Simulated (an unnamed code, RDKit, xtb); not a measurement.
# C3H8O2S2: ranking a sample of isomers, part 2 of 2

Which of a sample of isomers of C3H8O2S2 is the most stable in the gas at 298.15 K, and what are its properties? The sample is small against all isomers, and the most stable one of this formula need not be in it.

xtb, the unnamed code and PySCF; isolated molecules.

**10. c222b at MP2/def2-TZVPP**

input.yaml reads:

```yaml
crystal:
  periodic: [false, false, false]
  atoms:
    - {symbol: C, position_ang: [1.702500, 1.108762, 0.734837]}
    - {symbol: C, position_ang: [0.896532, 1.515166, -0.481129]}
    - {symbol: C, position_ang: [-3.286013, 0.498751, -0.013643]}
    - {symbol: O, position_ang: [-1.560412, 2.222224, 0.997563]}
    - {symbol: O, position_ang: [-1.503731, -0.173387, 1.794739]}
    - {symbol: S, position_ang: [-0.416272, 0.332775, -0.922589]}
    - {symbol: S, position_ang: [-1.692230, 0.793546, 0.721886]}
    - {symbol: H, position_ang: [1.066047, 1.067050, 1.630365]}
    - {symbol: H, position_ang: [2.162991, 0.119720, 0.597628]}
    - {symbol: H, position_ang: [2.500952, 1.844571, 0.919695]}
    - {symbol: H, position_ang: [0.411643, 2.493993, -0.347999]}
    - {symbol: H, position_ang: [1.512702, 1.563814, -1.393292]}
    - {symbol: H, position_ang: [-3.426924, 1.198732, -0.845118]}
    - {symbol: H, position_ang: [-3.329438, -0.547251, -0.342868]}
    - {symbol: H, position_ang: [-4.014617, 0.678797, 0.789136]}
basis:
  gaussian:
    orbitals: def2-TZVPP
correlation:
  method: mp2
  frozen_orbitals: {S: 5, H: 0, C: 1, O: 1}
```

Command:

```sh
$ dft run input.yaml --threads 4 --pin off --max-ram 7830MiB --events-out events.jsonl --progress --plain --runs-dir runs
```

Standard output:

```text
Warning: RAYON_NUM_THREADS=4 ignored (pool sized by the plan → 4); use --threads N
Functional definition: HF
  name "HF"
  exchange = exact_x
  correlation = 0
2077 factors; integrals over basis functions are off by at most 1.0e-3 eV
mean field evaluation 1: about -28921.2630 eV, gradient 6.1e1 eV
mean field evaluation 2: about -28921.8056 eV, gradient 6.2e1 eV
mean field evaluation 4: about -28929.4351 eV, gradient 6.5e0 eV
mean field evaluation 8: about -28929.5895 eV, gradient 6.7e-1 eV
mean field -28929.59077359 eV, -1063.1428517487 hartree, gradient 2.8e-6 eV, S^2 0.000000; 0 other end points of the search recorded, 0 dependent functions left out
15 core orbitals not correlated: weight in the atoms' cores, before any rotation towards them, 1.000 or more for the frozen orbitals, at most 0.000 for the correlated occupied ones
reference -28929.59077359 eV, -1063.1428517487 hartree; 22, 22 occupied and 314, 314 virtual orbitals, 2077 factors
second order -37.43794242 eV of doubles, -0.00000000 eV of singles
Total energy: -28967.02871601 eV, -1064.5186707562 hartree
```

Run time: 11 s. Hardware: 4 threads of Arm Neoverse V1, shared host; peak memory 1.3 GiB.

**11. c669a at CCSD(T)/def2-SVP**

input.yaml reads:

```yaml
crystal:
  periodic: [false, false, false]
  atoms:
    - {symbol: C, position_ang: [-0.636338, -0.359940, 1.112097]}
    - {symbol: C, position_ang: [-0.837829, 0.505591, -0.115972]}
    - {symbol: C, position_ang: [-0.468141, -0.125707, -4.451408]}
    - {symbol: O, position_ang: [0.921929, -0.813111, -1.606107]}
    - {symbol: O, position_ang: [-1.494479, -1.514739, -1.710974]}
    - {symbol: S, position_ang: [-0.494127, -0.458621, -1.588288]}
    - {symbol: S, position_ang: [-0.853718, 1.004250, -3.090795]}
    - {symbol: H, position_ang: [0.398950, -0.725080, 1.163170]}
    - {symbol: H, position_ang: [-1.312636, -1.225942, 1.091038]}
    - {symbol: H, position_ang: [-0.846137, 0.226321, 2.017957]}
    - {symbol: H, position_ang: [-0.148774, 1.362197, -0.155792]}
    - {symbol: H, position_ang: [-1.873879, 0.857866, -0.228360]}
    - {symbol: H, position_ang: [0.569962, -0.475075, -4.368064]}
    - {symbol: H, position_ang: [-0.592728, 0.451815, -5.377242]}
    - {symbol: H, position_ang: [-1.165412, -0.974460, -4.445665]}
basis:
  gaussian:
    orbitals: def2-SVP
correlation:
  method: ccsd_t
  frozen_orbitals: {S: 5, H: 0, C: 1, O: 1}
```

Command:

```sh
$ dft run input.yaml --threads 4 --pin off --max-ram 7830MiB --events-out events.jsonl --progress --plain --runs-dir runs
```

Standard output, shortened:

```text
Warning: RAYON_NUM_THREADS=4 ignored (pool sized by the plan → 4); use --threads N
[... 2 set-up lines as earlier in the session ...]
[...]
1430 factors; integrals over basis functions are off by at most 1.3e-3 eV
[...]
mean field -28911.79779352 eV, -1062.4889717916 hartree, gradient 1.5e-6 eV, S^2 0.000000; 0 other end points of the search recorded, 0 dependent functions left out
15 core orbitals not correlated: weight in the atoms' cores, before any rotation towards them, 1.000 or more for the frozen orbitals, at most 0.000 for the correlated occupied ones
reference -28911.79779352 eV, -1062.4889717916 hartree; 22, 22 occupied and 109, 109 virtual orbitals, 1430 factors
second order -29.49427657 eV of doubles, -0.00000000 eV of singles
cycle   1  -29.95638019 eV  change   -4.6e-1 eV  update   1.5e-1
[...]
cycle  10  -31.04025098 eV  change    9.8e-6 eV  update   2.0e-5
perturbative correction -1.04303590 eV, -0.0383308624 hartree
Total energy: -28943.88108041 eV, -1063.6680108378 hartree
```

Run time: 36 s. Hardware: 4 threads of Arm Neoverse V1, shared host; peak memory 1.2 GiB.

**12. Free energies and the winner**

Energies in kcal/mol from c669a; G adds the thermal terms to the CCSD(T)/def2-SVP + MP2/def2-TZVPP - MP2/def2-SVP energy. The columns left of the relaxed level are at the tight-binding geometries.

```csv
label,SMILES,spin,GFN2-xTB,HF/STO-3G,r2SCAN-D4/def2-SVP,PBE0-D3(BJ)/def2-SVP,HF/def2-SVP,MP2/def2-SVP,CCSD(T)/def2-SVP + MP2/def2-TZVPP - MP2/def2-SVP,G,share at equilibrium,T1
c669a,CCS(=O)(=O)SC,singlet,0.0,0.0,0.0,0.0,0.0,0.0,0.0,0.0,61.6 %,0.016
c222b,CCSS(C)(=O)=O,singlet,1.1,0.0,0.1,-0.7,0.4,-0.8,-0.3,0.5,27.6 %,0.016
c616a,CSCS(C)(=O)=O,singlet,18.7,6.6,4.2,2.1,-0.6,2.4,1.4,1.0,10.8 %,0.015
c147d,CCCS[SH](=O)=O,singlet,13.8,18.2,12.8,11.1,11.0,10.2,8.1,9.0,< 0.1 %,0.016
```

Lowest found: c669a, `CCS(=O)(=O)SC`, a singlet. Bond lengths: C1–C2 1.516 Å, C2–S6 1.793 Å, O4–S6 1.460 Å, O5–S6 1.460 Å, C3–S7 1.810 Å, S6–S7 2.128 Å, C1–H8 1.099 Å, C1–H9 1.099 Å, C1–H10 1.099 Å, C2–H11 1.100 Å, C2–H12 1.100 Å, C3–H13 1.098 Å, C3–H14 1.098 Å, C3–H15 1.098 Å. Some angles: C1–C2–S6 109.4°, C2–S6–O4 109.1°, C2–S6–O5 109.1°, C2–S6–S7 100.2°, O4–S6–O5 119.2°, O4–S6–S7 108.8°, O5–S6–S7 108.8°, C3–S7–S6 93.8°, C1–C2–H11 113.0°, C1–C2–H12 113.0°.

```xyz
15

C    -0.6363   -0.3599    1.1121
C    -0.8378    0.5056   -0.1160
C    -0.4681   -0.1257   -4.4514
O     0.9219   -0.8131   -1.6061
O    -1.4945   -1.5147   -1.7110
S    -0.4941   -0.4586   -1.5883
S    -0.8537    1.0043   -3.0908
H     0.3990   -0.7251    1.1632
H    -1.3126   -1.2259    1.0910
H    -0.8461    0.2263    2.0180
H    -0.1488    1.3622   -0.1558
H    -1.8739    0.8579   -0.2284
H     0.5700   -0.4751   -4.3681
H    -0.5927    0.4518   -5.3772
H    -1.1654   -0.9745   -4.4457
```

**13. What came out**

The summary covers parts 1 to 2.

| quantity | value |
| --- | --- |
| lowest structure found | CCS(=O)(=O)SC, singlet |
| next finalist | CCSS(C)(=O)=O, singlet, 0.5 kcal/mol higher in G |
| share at equilibrium, among the finalists | 61.6 % |
| funnel | 16 starts, 16 minima at GFN2-xTB, 10 screening runs, 4 relaxed, 4 ranked |

**Reading.** `CCS(=O)(=O)SC` comes out lowest. Its margin of 0.5 kcal/mol is inside the likely error of CCSD(T)/def2-SVP + MP2/def2-TZVPP - MP2/def2-SVP with harmonic terms (about 1.5 kcal/mol), so the order of the first two is not settled. The thermal terms turn the order: in electronic energy alone `CCSS(C)(=O)=O` is lowest. They come from GFN2-xTB, so the order rests on a rough term. With modes this soft, harmonic terms can't settle so small a difference. GFN2-xTB, HF/STO-3G and r2SCAN-D4/def2-SVP already put its bonding pattern lowest among the structures in one piece; PBE0-D3(BJ)/def2-SVP and MP2/def2-SVP favour the singlet CCSS(C)(=O)=O; HF/def2-SVP favours the singlet CSCS(C)(=O)=O. 4 minima inside the window were never screened. Lowest found is not proven lowest: the search is finite, and each finalist counts with one conformer. Only 5 drawn patterns were tried, so whole families of isomers are missing, and the result ranks this sample alone. The lowest isomer need not be the one that is made and kept in a bottle, which depends on barriers.
